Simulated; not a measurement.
# C2H7AsS: inversion of the pyramid at As4, part 2 of 2

Aim: the minimum-energy path and barrier of the inversion of the pyramid at As4. The ends are relaxed first, then joined by a nudged elastic band. SMILES of the start: CSC[AsH2].

RKS PBE-D4/def2-SVP.

### Step 6. Images and barrier

Images 0 and 8 are the ends. Energies count from image 0; the path length is the program's own measure over all atoms.

| image | path (Å) | energy (eV) | sum of angles at As4 (°) | band force (eV/Å) |
| --- | --- | --- | --- | --- |
| 0 | 0.000 | 0.0000 | 279.7 | - |
| 1 | 1.575 | 0.0492 | 280.1 | 0.010 |
| 2 | 3.149 | 0.0107 | 279.4 | 0.045 |
| 3* | 4.717 | 1.7109 | 360.0 | 0.012 |
| 4 | 5.088 | 0.9447 | 342.2 | 0.013 |
| 5 | 5.458 | 0.2273 | 307.1 | 0.003 |
| 6 | 5.829 | 0.0438 | 288.3 | 0.004 |
| 7 | 6.200 | -0.0067 | 282.4 | 0.006 |
| 8 | 6.570 | -0.0188 | 281.2 | - |

The star marks the climbing image.

image, energy (eV) and a bar:
```
        0      0.000 
        1      0.049 #
        2      0.011 #
        3      1.711 ##############################
        4      0.945 #################
        5      0.227 ####
        6      0.044 #
        7     -0.007 
        8     -0.019
```

How the highest energy settled:

| iteration | highest image above image 0 (eV) | largest band force (eV/Å) |
| --- | --- | --- |
| 1 | 8.2151 | 39.550 |
| 4 | 1.7062 | 2.047 |
| 7 | 1.5724 | 1.625 |
| 10 | 1.4598 | 2.331 |
| 13 | 2.0249 | 0.904 |
| 16 | 1.8794 | 0.086 |
| 19 | 1.8697 | 0.082 |
| 22 | 1.8569 | 0.103 |
| 25 | 1.8046 | 0.268 |
| 28 | 1.7421 | 0.210 |
| 31 | 1.7123 | 0.145 |
| 34 | 1.7109 | 0.088 |
| 35 | 1.7109 | 0.045 |

Positions of all images (Å):

```xyz
11
image=0 dE=0.0000
C    -0.766    1.592   -0.020
S     0.910    1.175   -0.589
C     0.797   -0.638   -0.668
As    0.969   -1.507    1.141
H    -0.806    2.696    0.051
H    -0.988    1.166    0.979
H    -1.534    1.255   -0.747
H     1.669   -0.968   -1.268
H    -0.122   -0.953   -1.200
H     0.344   -2.855    0.708
H    -0.409   -1.019    1.634
11
image=1 dE=0.0492
C    -0.667    1.738   -0.024
S     0.867    1.146   -0.797
C     0.629   -0.648   -0.645
As    0.600   -1.301    1.271
H    -0.629    2.844   -0.046
H    -0.742    1.412    1.035
H    -1.566    1.401   -0.582
H     1.508   -1.104   -1.141
H    -0.279   -0.980   -1.189
H     1.178   -2.690    0.924
H    -0.833   -1.874    1.216
11
image=2 dE=0.0107
C    -0.568    1.854   -0.074
S     0.955    1.024   -0.620
C     0.385   -0.699   -0.574
As    0.255   -1.429    1.303
H    -0.380    2.944   -0.123
H    -0.840    1.583    0.967
H    -1.411    1.611   -0.754
H     1.105   -1.295   -1.166
H    -0.609   -0.784   -1.058
H     1.627   -2.129    1.242
H    -0.454   -2.737    0.878
11
image=3 dE=1.7109
C    -0.550    1.704    0.016
S     0.883    1.068   -0.892
C     0.497   -0.714   -0.876
As    0.339   -1.593    0.867
H    -0.323    2.746    0.311
H    -0.686    1.078    0.928
H    -1.475    1.688   -0.597
H     1.297   -1.198   -1.467
H    -0.473   -0.937   -1.367
H     1.495   -1.662    1.809
H    -0.939   -2.238    1.290
11
image=4 dE=0.9447
C    -0.560    1.701    0.018
S     0.864    1.070   -0.903
C     0.482   -0.698   -0.863
As    0.452   -1.868    0.750
H    -0.336    2.747    0.300
H    -0.685    1.088    0.937
H    -1.492    1.675   -0.583
H     1.273   -1.188   -1.470
H    -0.488   -0.940   -1.353
H     1.474   -1.538    1.825
H    -0.920   -2.107    1.362
11
image=5 dE=0.2273
C    -0.596    1.678    0.021
S     0.875    1.035   -0.818
C     0.515   -0.742   -0.836
As    0.542   -2.071    0.703
H    -0.392    2.735    0.281
H    -0.758    1.100    0.952
H    -1.504    1.633   -0.616
H     1.316   -1.164   -1.474
H    -0.444   -0.952   -1.357
H     1.364   -1.380    1.811
H    -0.853   -1.929    1.354
11
image=6 dE=0.0438
C    -0.616    1.618    0.053
S     0.927    0.977   -0.656
C     0.565   -0.793   -0.836
As    0.523   -2.107    0.705
H    -0.431    2.685    0.287
H    -0.869    1.086    0.991
H    -1.466    1.556   -0.659
H     1.385   -1.166   -1.482
H    -0.379   -0.950   -1.400
H     1.277   -1.247    1.737
H    -0.852   -1.715    1.282
11
image=7 dE=-0.0067
C    -0.638    1.547    0.085
S     0.955    0.966   -0.561
C     0.615   -0.793   -0.850
As    0.419   -2.075    0.695
H    -0.501    2.619    0.328
H    -0.926    1.009    1.011
H    -1.447    1.456   -0.669
H     1.483   -1.158   -1.435
H    -0.281   -0.925   -1.493
H     1.272   -1.241    1.669
H    -0.885   -1.461    1.241
11
image=8 dE=-0.0188
C    -0.685    1.511    0.082
S     0.954    0.984   -0.493
C     0.651   -0.772   -0.843
As    0.317   -2.054    0.673
H    -0.602    2.589    0.320
H    -0.992    0.968    0.999
H    -1.457    1.378   -0.705
H     1.569   -1.133   -1.351
H    -0.184   -0.893   -1.566
H     1.338   -1.387    1.614
H    -0.843   -1.248    1.291
```

### Step 7. Vibrations at the top

The geometry is the highest inner image of the first converged band.

File input.yaml:

```yaml
crystal:
  periodic: [false, false, false]
  atoms:
    - { symbol: C, position_ang: [-0.550126, 1.704, 0.015573] }
    - { symbol: S, position_ang: [0.882783, 1.068428, -0.891626] }
    - { symbol: C, position_ang: [0.49733, -0.713693, -0.875767] }
    - { symbol: As, position_ang: [0.339426, -1.592838, 0.866981] }
    - { symbol: H, position_ang: [-0.322807, 2.745794, 0.310694] }
    - { symbol: H, position_ang: [-0.68634, 1.078143, 0.928211] }
    - { symbol: H, position_ang: [-1.474604, 1.688153, -0.597486] }
    - { symbol: H, position_ang: [1.296731, -1.197996, -1.467196] }
    - { symbol: H, position_ang: [-0.473238, -0.936982, -1.366897] }
    - { symbol: H, position_ang: [1.495162, -1.661732, 1.80862] }
    - { symbol: H, position_ang: [-0.939016, -2.238276, 1.289595] }
basis:
  gaussian: { orbitals: def2-SVP }
hamiltonian:
  xc: pbe
  dispersion: d4
phonons: {}
```

Started as:

```console
$ dft run input.yaml --threads 2 --pin off --max-ram 3072MiB --backend cpu --events-out ev --progress --plain --runs-dir out
```

Standard output, shortened:

```text
Warning: RAYON_NUM_THREADS=2 ignored (pool sized by the plan → 2); use --threads N
[...]
Functional definition: PBE
[...]
1290 factors; their error is unknown
[...]
mean field -73833.31434196 eV, -2713.3242560492 hartree, gradient 2.6e-5 eV, S^2 0.000000; 0 other end points of the search recorded, 0 dependent functions left out
[...]
reference -73833.31437519 eV, -2713.3242572704 hartree; 34, 34 occupied and 79, 79 virtual orbitals, 1290 factors
[...]
1290 factors; their error is unknown
mean field -73833.31419226 eV, -2713.3242505476 hartree, gradient 2.3e-6 eV, S^2 0.000000; 0 other end points of the search recorded, 0 dependent functions left out
[...]
reference -73833.31422548 eV, -2713.3242517684 hartree; 34, 34 occupied and 79, 79 virtual orbitals, 1290 factors
[...]
1290 factors; their error is unknown
mean field -73833.31423816 eV, -2713.3242522346 hartree, gradient 1.7e-6 eV, S^2 0.000000; 0 other end points of the search recorded, 0 dependent functions left out
[...]
WARN: phonons: modes at or below zero, which the zero-point energy, F, S and C_V leave out: 1, the lowest at -910.51 cm⁻¹. A minimum has none, and a first-order saddle one
[...]
Atom 2 at     0.497330    -0.713693    -0.875767 Å, force    -0.000710     0.011832    -0.004692 eV/Å
Atom 3 at     0.339426    -1.592838     0.866981 Å, force     0.000168    -0.005935     0.004671 eV/Å
Atom 4 at    -0.322807     2.745794     0.310694 Å, force    -0.001276     0.001044     0.001917 eV/Å
Atom 5 at    -0.686340     1.078143     0.928211 Å, force     0.000731     0.003033     0.000189 eV/Å
Atom 6 at    -1.474604     1.688153    -0.597486 Å, force     0.001049     0.000602    -0.000581 eV/Å
Atom 7 at     1.296731    -1.197996    -1.467196 Å, force    -0.000270    -0.002333    -0.000956 eV/Å
Atom 8 at    -0.473238    -0.936982    -1.366897 Å, force     0.002613     0.000447     0.000001 eV/Å
Atom 9 at     1.495162    -1.661732     1.808620 Å, force    -0.000544     0.001375    -0.000394 eV/Å
Atom 10 at    -0.939016    -2.238276     1.289595 Å, force     0.000118     0.001024     0.000603 eV/Å
Dipole moment:    -0.215004    -0.045805     0.017294 e Å
Vibrations: -910.51 123.70 144.06 187.04 213.11 304.43 440.41 583.64 657.89 722.47 761.05 860.00 932.11 939.96 1090.28 1128.97 1266.77 1337.43 1382.77 1406.02 2306.76 2367.64 2918.84 2993.91 3032.71 3081.93 3092.54 cm⁻¹, zero-point energy 2.124867 eV
```

Wall time 70 s (2 threads of Arm Neoverse V2, shared host); peak memory 0.15 GiB.

Of 27 modes, 1 is imaginary by more than 30 cm⁻¹ (911i cm⁻¹).

### Step 8. Another band, settings changed

crystal.atoms is end A as relaxed above, and neb.final_atoms is end B, turned to lie on A. With 7 inner images the band has 9 in all. The start path is listed, through a guess of the saddle.

File input.yaml:

```yaml
crystal:
  periodic: [false, false, false]
  atoms:
    - { symbol: C, position_ang: [-0.76589, 1.591543, -0.020489] }
    - { symbol: S, position_ang: [0.91011, 1.174907, -0.588559] }
    - { symbol: C, position_ang: [0.797499, -0.638223, -0.667812] }
    - { symbol: As, position_ang: [0.969279, -1.506724, 1.141046] }
    - { symbol: H, position_ang: [-0.805577, 2.6957, 0.050517] }
    - { symbol: H, position_ang: [-0.988321, 1.16579, 0.978547] }
    - { symbol: H, position_ang: [-1.533557, 1.254808, -0.74711] }
    - { symbol: H, position_ang: [1.669042, -0.968013, -1.267647] }
    - { symbol: H, position_ang: [-0.122487, -0.952885, -1.200267] }
    - { symbol: H, position_ang: [0.343842, -2.855397, 0.708081] }
    - { symbol: H, position_ang: [-0.40864, -1.018505, 1.634394] }
basis:
  gaussian: { orbitals: def2-SVP }
hamiltonian:
  xc: pbe
  dispersion: d4
neb:
  order_check: false
  images: 7
  f_tol: 0.05
  max_iterations: 60
  max_displacement: 0.5
  optimiser: lbfgs
  final_atoms:
    - { symbol: C, position_ang: [-0.68506217, 1.51117122, 0.08160297] }
    - { symbol: S, position_ang: [0.95397555, 0.98383577, -0.49302163] }
    - { symbol: C, position_ang: [0.65126375, -0.77225434, -0.8428988] }
    - { symbol: As, position_ang: [0.31681002, -2.05447413, 0.67271272] }
    - { symbol: H, position_ang: [-0.60196509, 2.58917423, 0.319582] }
    - { symbol: H, position_ang: [-0.99190855, 0.96840891, 0.99947361] }
    - { symbol: H, position_ang: [-1.45687702, 1.37824057, -0.70459451] }
    - { symbol: H, position_ang: [1.56855442, -1.13273875, -1.35079617] }
    - { symbol: H, position_ang: [-0.18422909, -0.8926293, -1.56561313] }
    - { symbol: H, position_ang: [1.33789837, -1.38747111, 1.61362707] }
    - { symbol: H, position_ang: [-0.84316019, -1.24826207, 1.29062686] }
  initial_path:
    images:
      - { positions_ang: [[-0.76589, 1.591543, -0.020489], [0.91011, 1.174907, -0.588559], [0.797499, -0.638223, -0.667812], [0.969279, -1.506724, 1.141046], [-0.805577, 2.6957, 0.050517], [-0.988321, 1.16579, 0.978547], [-1.533557, 1.254808, -0.74711], [1.669042, -0.968013, -1.267647], [-0.122487, -0.952885, -1.200267], [0.343842, -2.855397, 0.708081], [-0.40864, -1.018505, 1.634394]] }
      - { positions_ang: [[-0.74790724, 1.57337045, -0.01754208], [0.9267463, 1.14076701, -0.52453017], [0.73704071, -0.65527264, -0.66655778], [0.84017394, -1.54996793, 1.12310791], [-0.79023216, 2.68678548, 0.07036045], [-1.02523821, 1.14502611, 0.95411296], [-1.48727025, 1.27554595, -0.78335046], [1.61995776, -1.01408955, -1.25025143], [-0.17505216, -0.91598398, -1.20459682], [0.57324621, -2.86956933, 0.65841256], [-0.40616489, -0.87361056, 1.66153585]] }
      - { positions_ang: [[-0.72992448, 1.5551979, -0.01459517], [0.9433826, 1.10662702, -0.46050134], [0.67658242, -0.67232229, -0.66530356], [0.71106887, -1.59321187, 1.10516982], [-0.77488732, 2.67787097, 0.09020391], [-1.06215543, 1.12426223, 0.92967893], [-1.4409835, 1.2962839, -0.81959092], [1.57087353, -1.06016611, -1.23285587], [-0.22761731, -0.87908297, -1.20892664], [0.80265041, -2.88374167, 0.60874412], [-0.40368979, -0.72871611, 1.6886777]] }
      - { positions_ang: [[-0.71194171, 1.53702535, -0.01164825], [0.9600189, 1.07248703, -0.3964725], [0.61612413, -0.68937193, -0.66404934], [0.58196381, -1.6364558, 1.08723174], [-0.75954249, 2.66895645, 0.11004736], [-1.09907264, 1.10349834, 0.90524489], [-1.39469675, 1.31702185, -0.85583138], [1.52178929, -1.10624266, -1.2154603], [-0.28018247, -0.84218195, -1.21325645], [1.03205462, -2.897914, 0.55907568], [-0.40121468, -0.58382167, 1.71581956]] }
      - { positions_ang: [[-0.69395895, 1.5188528, -0.00870134], [0.9766552, 1.03834704, -0.33244367], [0.55566584, -0.70642158, -0.66279512], [0.45285875, -1.67969974, 1.06929365], [-0.74419765, 2.66004193, 0.12989082], [-1.13598986, 1.08273445, 0.88081086], [-1.34841, 1.3377598, -0.89207184], [1.47270505, -1.15231921, -1.19806473], [-0.33274763, -0.80528094, -1.21758627], [1.26145882, -2.91208634, 0.50940724], [-0.39873958, -0.43892723, 1.74296141]] }
      - { positions_ang: [[-0.69173476, 1.51693241, 0.01387474], [0.97098528, 1.02471922, -0.37258816], [0.57956532, -0.72287977, -0.70782104], [0.41884656, -1.77339333, 0.97014842], [-0.70863951, 2.64232501, 0.17731361], [-1.09996953, 1.05415307, 0.91047654], [-1.37552675, 1.34787999, -0.8452025], [1.49666739, -1.14742409, -1.23624759], [-0.29561799, -0.82711803, -1.30459299], [1.28056871, -2.53093253, 0.7854622], [-0.50984473, -0.64126094, 1.62987777]] }
      - { positions_ang: [[-0.68951056, 1.51501201, 0.03645082], [0.96531537, 1.0110914, -0.41273265], [0.60346479, -0.73933796, -0.75284696], [0.38483438, -1.86708693, 0.87100319], [-0.67308137, 2.62460808, 0.22473641], [-1.0639492, 1.02557168, 0.94014223], [-1.40264351, 1.35800018, -0.79833317], [1.52062973, -1.14252898, -1.27443045], [-0.25848836, -0.84895512, -1.3915997], [1.2996786, -2.14977872, 1.06151716], [-0.62094988, -0.84359465, 1.51679414]] }
      - { positions_ang: [[-0.68728637, 1.51309162, 0.0590269], [0.95964546, 0.99746359, -0.45287714], [0.62736427, -0.75579615, -0.79787288], [0.3508222, -1.96078053, 0.77185795], [-0.63752323, 2.60689115, 0.2721592], [-1.02792888, 0.9969903, 0.96980792], [-1.42976026, 1.36812037, -0.75146384], [1.54459208, -1.13763386, -1.31261331], [-0.22135872, -0.87079221, -1.47860642], [1.31878849, -1.76862492, 1.33757212], [-0.73205504, -1.04592836, 1.4037105]] }
      - { positions_ang: [[-0.68506217, 1.51117122, 0.08160297], [0.95397555, 0.98383577, -0.49302163], [0.65126375, -0.77225434, -0.8428988], [0.31681002, -2.05447413, 0.67271272], [-0.60196509, 2.58917423, 0.319582], [-0.99190855, 0.96840891, 0.99947361], [-1.45687702, 1.37824057, -0.70459451], [1.56855442, -1.13273875, -1.35079617], [-0.18422909, -0.8926293, -1.56561313], [1.33789837, -1.38747111, 1.61362707], [-0.84316019, -1.24826207, 1.29062686]] }
```

Started as:

```console
$ dft run input.yaml --threads 2 --pin off --max-ram 3072MiB --backend cpu --events-out ev --progress --plain --runs-dir out
```

Standard output, shortened:

```text
Warning: RAYON_NUM_THREADS=2 ignored (pool sized by the plan → 2); use --threads N
[...]
[... 1 set-up line as earlier in the session ...]
[...]
1290 factors; their error is unknown
[...]
mean field -73835.02195841 eV, -2713.3870097962 hartree, gradient 2.2e-5 eV, S^2 0.000000; 0 other end points of the search recorded, 0 dependent functions left out
[...]
reference -73835.02199105 eV, -2713.3870109957 hartree; 34, 34 occupied and 79, 79 virtual orbitals, 1290 factors
1290 factors; their error is unknown
[...]
mean field -73835.03862754 eV, -2713.3876223754 hartree, gradient 7.8e-5 eV, S^2 0.000000; 0 other end points of the search recorded, 0 dependent functions left out
[...]
reference -73835.03865969 eV, -2713.3876235569 hartree; 34, 34 occupied and 79, 79 virtual orbitals, 1290 factors
NEB end point (image 0): max|allowed force component| = 5.170e-3 eV/Å (the criterion of neb.relax_end_points is 1.000e-2)
[...]
mean field -73830.26272326 eV, -2713.2121111304 hartree, gradient 2.0e-5 eV, S^2 0.000000; 0 other end points of the search recorded, 0 dependent functions left out
[...]
reference -73830.26275546 eV, -2713.2121123135 hartree; 34, 34 occupied and 79, 79 virtual orbitals, 1290 factors
1290 factors; their error is unknown
[...]
mean field -73826.80013628 eV, -2713.0848634058 hartree, gradient 7.0e-5 eV, S^2 0.000000; 0 other end points of the search recorded, 0 dependent functions left out
[...]
reference -73826.80016831 eV, -2713.0848645831 hartree; 34, 34 occupied and 79, 79 virtual orbitals, 1290 factors
1290 factors; their error is unknown
mean field -73832.20224331 eV, -2713.2833871775 hartree, gradient 7.2e-5 eV, S^2 0.000000; 0 other end points of the search recorded, 0 dependent functions left out
[...]
reference -73832.20227519 eV, -2713.2833883492 hartree; 34, 34 occupied and 79, 79 virtual orbitals, 1290 factors
NEB iter   1: max|band force component| = 3.955e1 eV/Å  barrier→ = 8.2151 eV  barrier← = 8.2339 eV  Δτ_max = 0.5000 Å  (352 SCF iters)
[...]
1290 factors; their error is unknown
[...]
```

### Step 9. The output, continued: band between the two ends

The log, continued, shortened:

```text
mean field -73834.73088274 eV, -2713.3763129625 hartree, gradient 1.0e-5 eV, S^2 0.000000; 0 other end points of the search recorded, 0 dependent functions left out
[...]
NEB iter   2: max|band force component| = 8.685e0 eV/Å  barrier→ = 3.3653 eV  barrier← = 3.3841 eV  Δτ_max = 0.1027 Å  (227 SCF iters)
[...]
NEB iter  12: max|band force component| = 2.480e0 eV/Å  barrier→ = 1.5251 eV  barrier← = 1.5439 eV  CI = image 3  Δτ_max = 0.0425 Å  (214 SCF iters)
[...]
NEB iter  22: max|band force component| = 2.737e-1 eV/Å  barrier→ = 1.9076 eV  barrier← = 1.9264 eV  CI = image 3  Δτ_max = 0.0253 Å  (181 SCF iters)
[...]
NEB iter  32: max|band force component| = 7.020e-2 eV/Å  barrier→ = 1.8990 eV  barrier← = 1.9178 eV  CI = image 3  Δτ_max = 0.0020 Å  (146 SCF iters)
[...]
Atom 2 at     0.646964    -0.613494    -0.763849 Å, force     0.009036    -0.005491     0.001831 eV/Å
Atom 3 at     0.462364    -1.662573     0.890316 Å, force    -0.003235    -0.014726     0.000818 eV/Å
Atom 4 at    -0.738010     2.730683     0.133064 Å, force     0.010252     0.017518    -0.015340 eV/Å
Atom 5 at    -1.097658     1.122445     0.848710 Å, force     0.001979     0.030645     0.006003 eV/Å
Atom 6 at    -1.449553     1.433599    -0.899864 Å, force    -0.029024     0.024126     0.007620 eV/Å
Atom 7 at     1.519841    -1.037673    -1.297214 Å, force     0.016053     0.013022     0.020707 eV/Å
Atom 8 at    -0.249387    -0.733998    -1.403038 Å, force     0.011493    -0.028304    -0.014986 eV/Å
Atom 9 at     1.026347    -3.034496     1.039530 Å, force     0.002848    -0.014489    -0.001912 eV/Å
Atom 10 at    -0.254265    -1.060166     2.048220 Å, force     0.006070    -0.045020     0.021975 eV/Å
Dipole moment:    -0.226968     0.023250    -0.111677 e Å
this run last wrote the band of iteration 42 to <dir>
```

Run time: 8.4 min. Hardware: 2 threads of Arm Neoverse V2, shared host; peak memory 0.16 GiB.

### Step 10. What the band shows

Images 0 and 8 are the ends. Energies count from image 0; the path length is the program's own measure over all atoms.

| image | path (Å) | energy (eV) | sum of angles at As4 (°) | band force (eV/Å) |
| --- | --- | --- | --- | --- |
| 0 | 0.000 | 0.0000 | 279.7 | - |
| 1 | 0.500 | 0.0459 | 289.7 | 0.042 |
| 2 | 0.996 | 0.6472 | 330.1 | 0.049 |
| 3* | 1.488 | 1.8963 | 360.0 | 0.046 |
| 4 | 2.063 | 0.4745 | 320.0 | 0.044 |
| 5 | 2.639 | 0.0677 | 283.0 | 0.026 |
| 6 | 3.210 | 0.0293 | 280.9 | 0.021 |
| 7 | 3.778 | -0.0056 | 281.0 | 0.014 |
| 8 | 4.344 | -0.0188 | 281.2 | - |

The star marks the climbing image.

image, energy (eV) and a bar:
```
        0      0.000 
        1      0.046 #
        2      0.647 ##########
        3      1.896 ##############################
        4      0.474 ########
        5      0.068 #
        6      0.029 #
        7     -0.006 
        8     -0.019
```

### Step 11. Outcome

The summary covers parts 1 to 2.

| quantity | value |
| --- | --- |
| end A | 10 moves, 0.361 eV lower |
| end B | 15 moves, 0.545 eV lower |
| first band: barrier forwards | 1.71 eV |
| first band: barrier backwards | 1.73 eV |
| first band: second end relative to first | -0.019 eV |
| first band: highest image | 3 of 0 to 8, climbing |
| first band: band iterations | 35 |
| imaginary modes at the top | 911i cm⁻¹ |
| second band | top 1.896 eV above image 0, 42 iterations, 7 inner images |
| time, first and second band | 7.8 min and 8.4 min |

In the first band: the top lies 1.71 eV above the first end, or 66 kT at room temperature; with a typical attempt rate of 10^13 per second that is roughly 10^-16 events a second. The second end lies 0.019 eV below the first, so the way back costs 1.73 eV. One imaginary mode, as a first-order saddle point has. The second band's top lies 185 meV above the first's. As for the second band: the largest step an iteration is set far from the usual value. Zero-point energy and entropy are left out.
